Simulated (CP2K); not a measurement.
# CH6AlClOSi (SMILES O[SiH2][CH]([AlH2])Cl): GFN2-xTB

Aim: the energy difference between two shapes of CH6AlClOSi at GFN2-xTB, from 2 runs. 

The calculation is run with CP2K 2026.2.

## 1. The structure to begin with

CH6AlClOSi has 11 atoms, charge 0, and is taken as a singlet. As SMILES, `O[SiH2][CH]([AlH2])Cl`. The shape comes from a force field and isn't a relaxed structure. This is one conformer, not always the lowest.

Bond lengths: O1–Si2 1.664 Å, Si2–C3 1.853 Å, C3–Al4 2.014 Å, C3–Cl5 1.762 Å, O1–H6 1.060 Å, Si2–H7 1.473 Å, Si2–H8 1.460 Å, C3–H9 1.171 Å, Al4–H10 1.524 Å, Al4–H11 1.637 Å. Some angles: O1–Si2–C3 109.4°, Si2–C3–Al4 112.6°, Si2–C3–Cl5 111.3°, Al4–C3–Cl5 109.3°, O1–Si2–H7 109.0°, O1–Si2–H8 112.0°, C3–Si2–H7 108.8°, C3–Si2–H8 107.9°, Si2–O1–H6 105.3°, Si2–C3–H9 108.5°.

## 2. Energy and forces at GFN2-xTB

Contents of run.inp:

```
&global
   project_name run
   run_type ENERGY_FORCE
   print_level MEDIUM
&end global

&force_eval
   method QUICKSTEP
   &dft
      charge 0
      multiplicity 1
      ! Quickstep
      &qs
         method XTB
         eps_default 1.0E-10
         &xtb
            gfn_type TBLITE
            &tblite
               method GFN2
            &end tblite
            check_atomic_charges F
         &end xtb
      &end qs
      ! cluster boundary conditions
      &poisson
         periodic NONE
         poisson_solver ANALYTIC
      &end poisson
      ! SCF settings
      &scf
         scf_guess ATOMIC
         eps_scf 1.0E-07
         max_scf 150
         added_mos 4
         &diagonalization
            algorithm STANDARD
         &end diagonalization
         &mixing
            method DIRECT_P_MIXING
            alpha 0.4
         &end mixing
      &end scf
      &print
         &moments
            periodic F
            reference COM
            max_moment 1
         &end moments
         &mo ON
            energies T
            occupation_numbers T
            ndigits 6
            &each
               qs_scf 0
            &end each
            add_last NUMERIC
         &end mo
         &hirshfeld OFF
         &end hirshfeld
      &end print
   &end dft
   ! atoms, cell and kinds
   &subsys
      &cell
         abc [angstrom] 16.9 16.1 16.5
         periodic NONE
      &end cell
      &coord
         O     -2.036100    -0.347600    -0.168600
         Si    -0.786200    -0.539700     0.913600
         C      0.667500     0.468200     0.362100
         Al     1.350500    -0.084300    -1.450600
         Cl     0.283100     2.187500     0.341000
         H     -2.403500     0.632900    -0.000400
         H     -0.394200    -1.959700     0.947100
         H     -1.153400    -0.099700     2.256300
         H      1.537500     0.315700     1.130800
         H      2.532100     0.613300    -2.114700
         H      0.468200    -1.243600    -2.196100
      &end coord
      &topology
         &center_coordinates
         &end center_coordinates
      &end topology
   &end subsys
   ! extra output
   &print
      &forces ON
      &end forces
   &end print
&end force_eval
```

Started as:

```sh
$ OMP_NUM_THREADS=1 cp2k.psmp run.inp > run.out
```

The program printed:

```text
CP2K| version string:                                       CP2K version 2026.2
[...]
 GLOBAL| Method name                                                        CP2K
[...]
 GLOBAL| Run type                                                   ENERGY_FORCE
[...]
                             - Atoms:                                         11
[...]
                             - Spherical basis functions:                     41
[...]
 Number of electrons:                                                         30
[...]
  *** SCF run converged in    22 steps ***
[...]
  Fermi energy:                                                -0.27367828391971
[...]
 TB_DIPOLE| Moment [Debye]         -0.60879138      -1.16643900       1.20083317
 TB_DIPOLE| Derivative [a.u.]       0.00000000       0.00000000       0.00000000
[...]
 ENERGY| Total FORCE_EVAL ( QS ) energy [hartree]            -16.621028599984225
 FORCES| Atomic forces [hartree/bohr]
 FORCES|   Atom     x               y               z               |f|
 FORCES|      1 -3.33376748E-03  5.94226845E-02  3.12274808E-02   6.72110482E-02
 FORCES|      2 -2.73602285E-02 -1.87904690E-02 -1.85962526E-03   3.32433758E-02
 FORCES|      3  4.72914509E-02 -1.41500064E-02  5.91495758E-03   4.97161013E-02
 FORCES|      4 -1.60658411E-02 -7.87259365E-03 -2.58720838E-03   1.80771299E-02
 FORCES|      5 -1.65412889E-03  1.49072794E-02 -1.19577479E-03   1.50463617E-02
 FORCES|      6  1.57468989E-02 -5.73503881E-02 -1.70109135E-02   6.18579260E-02
 FORCES|      7 -2.75268916E-03  3.56917727E-03 -2.93486966E-03   5.37864145E-03
 FORCES|      8 -3.02701854E-03  1.14063829E-03  1.94874900E-03   3.77644272E-03
 FORCES|      9 -2.31874912E-02  7.30686172E-03 -1.48796413E-02   2.85035734E-02
 FORCES|     10  3.00794979E-03  1.00881881E-03 -3.41276684E-03   4.65966252E-03
 FORCES|     11  1.13348653E-02  1.08079971E-02  4.78961234E-03   1.63778008E-02
 FORCES| Sum     3.46944695E-17  1.04083409E-17  3.90312782E-17
 FORCES| Total atomic force                                       5.32492296E-17
[...]
```

Wall time 0.32 s (1 thread of Arm Neoverse V1, shared host).

## 3. The distorted shape, same level

Contents of job.inp:

```
&GLOBAL
  PROJECT job
  RUN_TYPE ENERGY_FORCE
  PRINT_LEVEL MEDIUM
&END GLOBAL

&FORCE_EVAL
  METHOD QS
  &DFT
    CHARGE 0
    MULTIPLICITY 1
    &QS
      METHOD XTB
      EPS_DEFAULT 1.0E-10
      &XTB
        GFN_TYPE TBLITE
        &TBLITE
          METHOD GFN2
        &END TBLITE
        CHECK_ATOMIC_CHARGES F
      &END XTB
    &END QS
    &POISSON
      PERIODIC NONE
      POISSON_SOLVER ANALYTIC
    &END POISSON
    ! self-consistent field
    &SCF
      SCF_GUESS ATOMIC
      EPS_SCF 1.0E-07
      MAX_SCF 150
      ADDED_MOS 4
      &DIAGONALIZATION
        ALGORITHM STANDARD
      &END DIAGONALIZATION
      &MIXING
        METHOD DIRECT_P_MIXING
        ALPHA 0.4
      &END MIXING
    &END SCF
    &PRINT
      &MOMENTS
        PERIODIC F
        REFERENCE COM
        MAX_MOMENT 1
      &END MOMENTS
      &MO ON
        ENERGIES T
        OCCUPATION_NUMBERS T
        NDIGITS 6
        &EACH
          QS_SCF 0
        &END EACH
        ADD_LAST NUMERIC
      &END MO
      &HIRSHFELD OFF
      &END HIRSHFELD
    &END PRINT
  &END DFT
  &SUBSYS
    ! box in angstrom
    &CELL
      ABC [angstrom] 17 16.2 16.4
      PERIODIC NONE
    &END CELL
    &COORD
      O     -2.009840    -0.351467    -0.135209
      Si    -0.766927    -0.587919     0.869059
      C      0.731607     0.546075     0.438412
      Al     1.365762    -0.056369    -1.477552
      Cl     0.290678     2.175069     0.244733
      H     -2.488919     0.639777     0.026284
      H     -0.370139    -2.066825     0.949090
      H     -1.003054    -0.126529     2.238488
      H      1.535636     0.387843     1.077124
      H      2.557596     0.719887    -2.061173
      H      0.422523    -1.239461    -2.156290
    &END COORD
    &TOPOLOGY
      &CENTER_COORDINATES
      &END CENTER_COORDINATES
    &END TOPOLOGY
  &END SUBSYS
  ! extra output
  &PRINT
    &FORCES ON
    &END FORCES
  &END PRINT
&END FORCE_EVAL
```

Started as:

```sh
$ OMP_NUM_THREADS=1 cp2k.psmp job.inp > job.out
```

The program printed:

```text
CP2K| version string:                                       CP2K version 2026.2
[...]
 GLOBAL| Method name                                                        CP2K
[...]
 GLOBAL| Run type                                                   ENERGY_FORCE
[...]
                             - Atoms:                                         11
[...]
                             - Spherical basis functions:                     41
[...]
 Number of electrons:                                                         30
[...]
  *** SCF run converged in    23 steps ***
[...]
  Fermi energy:                                                -0.27795054886708
[...]
 TB_DIPOLE| Moment [Debye]         -1.02094855      -1.11525202       0.76993807
 TB_DIPOLE| Derivative [a.u.]       0.00000000       0.00000000       0.00000000
[...]
 ENERGY| Total FORCE_EVAL ( QS ) energy [hartree]            -16.603514236958112
 FORCES| Atomic forces [hartree/bohr]
 FORCES|   Atom     x               y               z               |f|
 FORCES|      1 -3.23912416E-02  6.98181514E-02  1.48078209E-02   7.83775373E-02
 FORCES|      2  1.53385522E-02 -1.09650863E-02  1.44911090E-02   2.37801712E-02
 FORCES|      3 -1.17182140E-02 -5.78800119E-02 -5.37692248E-02   7.98657740E-02
 FORCES|      4 -2.03102013E-02 -3.07980250E-03  1.48660774E-02   2.53572419E-02
 FORCES|      5 -6.54181643E-03  3.79184906E-02 -1.49155926E-03   3.85075582E-02
 FORCES|      6  3.16821766E-02 -6.94521418E-02 -1.49021571E-02   7.77781113E-02
 FORCES|      7 -6.43891847E-03  1.96551445E-02 -6.39556017E-03   2.16491932E-02
 FORCES|      8 -7.65459736E-03 -1.86600849E-03  2.86729982E-03   8.38428629E-03
 FORCES|      9  2.34987900E-02  4.21755340E-03  3.30942276E-02   4.08069699E-02
 FORCES|     10  4.69086119E-04 -9.17723480E-04 -6.07520319E-03   6.16200876E-03
 FORCES|     11  1.40663842E-02  1.25514347E-02  2.50716984E-03   1.90180855E-02
 FORCES| Sum     1.68268177E-16  1.33573708E-16  2.55871713E-17
 FORCES| Total atomic force                                       2.16358079E-16
[...]
```

It took 0.32 s on 1 thread of Arm Neoverse V1, shared host.

## 4. What came out

At GFN2-xTB:

| quantity | value |
| --- | --- |
| first shape: total energy | -16.62103 Eh |
| first shape: dipole moment (from atomic charges alone) | 1.78 D |
| first shape: HOMO energy | -10.17 eV |
| first shape: LUMO energy | -6.55 eV |
| first shape: HOMO–LUMO gap | 3.62 eV |
| first shape: largest force on an atom | 3.456 eV/Å |
| distorted shape: total energy | -16.60351 Eh |
| distorted shape: dipole moment (from atomic charges alone) | 1.70 D |
| distorted shape: HOMO energy | -9.68 eV |
| distorted shape: LUMO energy | -6.67 eV |
| distorted shape: HOMO–LUMO gap | 3.01 eV |
| distorted shape: largest force on an atom | 4.107 eV/Å |
| energy change with the atoms displaced | 0.477 eV |

In words: With the atoms displaced the energy rises by 0.48 eV (46.0 kJ/mol). The first shape isn't relaxed at this level, so the change isn't measured from a minimum. The largest force (first shape) is 3.46 eV/Å: the shape isn't a stationary point for this species at this level. The dipole (first shape) comes from point charges on the atoms alone, without atomic dipoles, so it is partial. The dipole (distorted shape) comes from point charges on the atoms alone, without atomic dipoles, so it is partial.
